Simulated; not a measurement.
CH₆AlNSi, SMILES C[SiH]1[NH][AlH]1: vertical energies of changing the electron count, run with the program's Python interface.

`ip_ch6alnsi.py`
```python
'''Removing and adding an electron on CH6AlNSi at fixed geometry.'''

import dft as az


def energy(molecule, charge=0, unpaired=0):
    calc = molecule.calculation().basis(gaussian='def2-SVPD').functional('PBE')
    if charge:
        calc = calc.charge(charge)
    if unpaired:
        calc = calc.spin('collinear', total=unpaired)
    report = calc.run().report
    if report['published_state_doubts']:
        print('  doubts:', report['published_state_doubts'])
    return report['free_energy_ev']

mol = (
    az.Crystal.molecule()
    .atom('C', [-1.4719, 0.2845, -0.4593])
    .atom('Si', [-0.0703, -0.7236, 0.0461])
    .atom('N', [0.8793, 0.1562, 1.2678])
    .atom('Al', [2.1029, 0.2285, -0.2775])
    .atom('H', [-2.0408, -0.165, -1.3373])
    .atom('H', [-2.2208, 0.4517, 0.3813])
    .atom('H', [-1.1368, 1.3344, -0.7797])
    .atom('H', [-0.2808, -2.0903, 0.4594])
    .atom('H', [1.3383, -0.5461, 1.9541])
    .atom('H', [2.9839, 1.0186, -1.2519])
)

# delta-SCF style differences, no relaxation
parent = energy(mol, 0, 0)
cation = energy(mol, 1, 1)
print(f'E(N)   = {parent:.5f} eV')
print(f'E(N-1) = {cation:.5f} eV  (1 unpaired)')
print(f'vertical ionisation energy {cation - parent:.3f} eV')
anion = energy(mol, -1, 1)
print(f'E(N+1) = {anion:.5f} eV  (1 unpaired)')
print(f'vertical electron affinity {parent - anion:.3f} eV' + ('' if anion < parent else ' (unbound in this basis)'))
print(f'fundamental gap IP - EA = {cation + anion - 2 * parent:.3f} eV')
```

What does it cost to change the electron count at this fixed geometry?

At this unrelaxed geometry removing an electron costs 6.84 eV and adding one releases 0.69 eV.

The output:

```console
$ python ip_ch6alnsi.py
E(N)   = -17080.62747 eV
E(N-1) = -17073.78667 eV  (1 unpaired)
vertical ionisation energy 6.841 eV
E(N+1) = -17081.32202 eV  (1 unpaired)
vertical electron affinity 0.695 eV
fundamental gap IP - EA = 6.146 eV
```

Reading the output:
- Total energies depend on the basis set; only differences at equal settings carry meaning.
- The geometry is a force-field or estimated start, not a minimum of this method, and the basis set is short of its limit. All parts are taken at fixed geometry, without zero-point energy. At an unrelaxed start these energies can be a whole eV from those at the minimum, and a small affinity can change sign.
- Timing: 18 s on 1 thread of Arm Neoverse V2, on a shared host, peak memory 0.31 GiB.
